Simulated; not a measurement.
**C3H7ClSi: ladder of methods at one geometry in Python**

Aim: a ladder of methods at one geometry, for C3H7ClSi, run from a script. SMILES: C[Si]1(Cl)CC1.

All numbers are computed with the Python package of the program. The levels of theory stand in the script.

## (1) The structure

Bond lengths: C1–Si2 1.777 Å, Si2–Cl3 1.994 Å, Si2–C4 1.919 Å, Si2–C5 1.823 Å, C4–C5 1.513 Å, C1–H6 1.133 Å, C1–H7 1.051 Å, C1–H8 1.122 Å, C4–H9 1.148 Å, C4–H10 1.021 Å, C5–H11 1.071 Å, C5–H12 1.080 Å. Angles (14 of 24 angles, heavy atoms first): C1–Si2–Cl3 115.3°, C1–Si2–C4 115.3°, C1–Si2–C5 127.1°, Cl3–Si2–C4 105.4°, Cl3–Si2–C5 117.5°, C4–Si2–C5 47.6°, Si2–C4–C5 62.9°, Si2–C5–C4 69.5°, Si2–C1–H6 112.1°, Si2–C1–H7 115.2°, Si2–C1–H8 109.4°, Si2–C4–H9 109.3°, Si2–C4–H10 116.0°, C5–C4–H9 116.5°.

Input file c3h7clsi.xyz:

```xyz
12

C    -1.11770   -0.80060    1.16510
Si    0.37260   -0.54520    0.23130
Cl    2.06800   -0.91560    1.21290
C     0.58690    1.21300   -0.50840
C     0.50640    0.05940   -1.48360
H    -1.26680   -0.00480    1.95720
H    -1.20460   -1.74390    1.61920
H    -2.00660   -0.62920    0.50300
H    -0.37840    1.81310   -0.34490
H     1.45060    1.69970   -0.26320
H    -0.37830   -0.05490   -2.07700
H     1.44480   -0.14620   -1.97770
```

## (2) Script

Input file methods_c3h7clsi.py:

```python
"""C3H7ClSi at several levels of theory."""

from pathlib import Path

import dft as az
import numpy as np

config = {
    "basis": "def2-SVP",
}

mol = az.Crystal.molecule_from_extxyz("c3h7clsi.xyz")

calc = mol.calculation().basis(gaussian=config["basis"])

print("functional    E (Ha)        dipole (D)   HOMO (eV)  LUMO (eV)")
for name in ["r2scan0", "r2scan", "revpbe", "hse06", "lc_wpbe"]:
    r = calc.functional(name).forces().orbitals().run(threads=1, runs_dir="runs").report
    lines = Path(r["orbitals_path"]).read_text().splitlines()
    field_of = lambda key: [line.split("=")[1].strip() for line in lines if line.startswith(key)]
    orbitals = [(27.211386 * float(e), s, float(n)) for e, s, n in zip(field_of("Ene="), field_of("Spin="), field_of("Occup="))]
    homo = max(e for e, _, n in orbitals if n > 0.5)
    lumo = min(e for e, _, n in orbitals if n < 0.5)
    dipole = 4.803205 * np.linalg.norm(r["charge_distribution"]["dipole_moment_e_ang"])
    print(f"{name:10s} {r['free_energy_ev'] / 27.211386246:14.6f} {dipole:9.3f} {homo:11.3f} {lumo:10.3f}")
```

## (3) Launch

Run with:

```sh
> python methods_c3h7clsi.py
```

The log of the run:

```text
functional    E (Ha)        dipole (D)   HOMO (eV)  LUMO (eV)
r2scan0       -867.754572     2.044      -5.979      0.269
r2scan        -867.768207     1.969      -4.953     -0.480
revpbe        -867.711981     1.853      -4.683     -0.597
hse06         -867.459739     1.981      -5.440     -0.212
lc_wpbe       -867.607377     2.127      -8.421      2.355
```

It took 41 s on 1 thread of Arm Neoverse V1, shared host; peak memory 0.34 GiB.

## (4) What each run gave

The 5 runs, in the order started:

```csv
run,functional,energy (eV),SCF cycles,CPU time (s)
1,r2scan0,-23612.8048,18,11
2,r2scan,-23613.1758,20,11
3,revpbe,-23611.6459,20,4.9
4,hse06,-23604.7820,17,6.9
5,lc_wpbe,-23608.7994,17,5.9
```

Totals under unlike functionals or potentials can't be compared directly.

The fields below are those of run 1.

## (5) Pictures from the orbitals

Orbitals, density, ELF and potential are computed afterwards from the orbital file.

Frontier orbitals at r2SCAN0/def2-SVP, with the share of their density that lies nearest to each atom:

```csv
orbital,energy (eV),lies on
HOMO-1,-8.75,Cl3 32 %; C5 24 %; C4 13 %
HOMO,-5.98,C4 32 %; Si2 25 %; C5 11 %
LUMO,0.27,Si2 42 %; C5 13 %; Cl3 12 %
```

ELF in a plane through or near 4 of the atoms.

Ten even steps from ' ' (0.00) to '@' (1.00):
```
                                                        
                                                        
                                                        
                                                        
                                                        
                                ::##%%%%==..            
                  ......        **@@@@@@%%==            
                ..----::        **@@@@@@%%==            
              ..==**##==....  ..++%%@@%%++::            
              ::++%%####++::..--%%==++..****--..        
              ..--++****--..==..%%%%::++%%%%**--        
                    ..::..::++--==##++++####++::        
                      ..==++++++--..    ......          
                  ..--**%%**++####==..                  
                  --**%%++::**--%%**==                  
                  ==**%%%%==::##%%##++..                
                  ..--++########**==::                  
                      ..--------::..                    
                                                        
                                                        
```
The map spans 10.3 Å across and 10.3 Å up, centred on the molecule. Atoms in the plane (x, y in Å): C1 (1.8, 0.1), Si2 (0.2, -0.6), Cl3 (0.1, -2.5), H8 (1.8, 1.2).

On the surface of density 0.002 e/bohr³ the electrostatic potential runs from -0.71 V near C4 to 1.12 V near Si2.

## (6) Results

| quantity | value |
| --- | --- |
| runs compared | 5 |
| HOMO-LUMO gap of the mean field (r2SCAN0/def2-SVP) | 6.25 eV |

All 5 runs converged, in 17 to 20 cycles. Caveats:
- The geometry is a force-field or estimated start, not a minimum of this method, and the basis set is short of its limit. A lower total doesn't mark the better method: functionals have no common bound, and MP2 and coupled cluster aren't variational.
- Levels such as HOMO and LUMO are orbital energies: with these approximate functionals they aren't the ionisation energy and electron affinity, and their gap isn't the fundamental gap.
- hse06 follows the composition of plane-wave codes, whose totals differ by tens of mHa, up to about 0.1 Ha, from the form usual in Gaussian-basis programs (wpbeh).
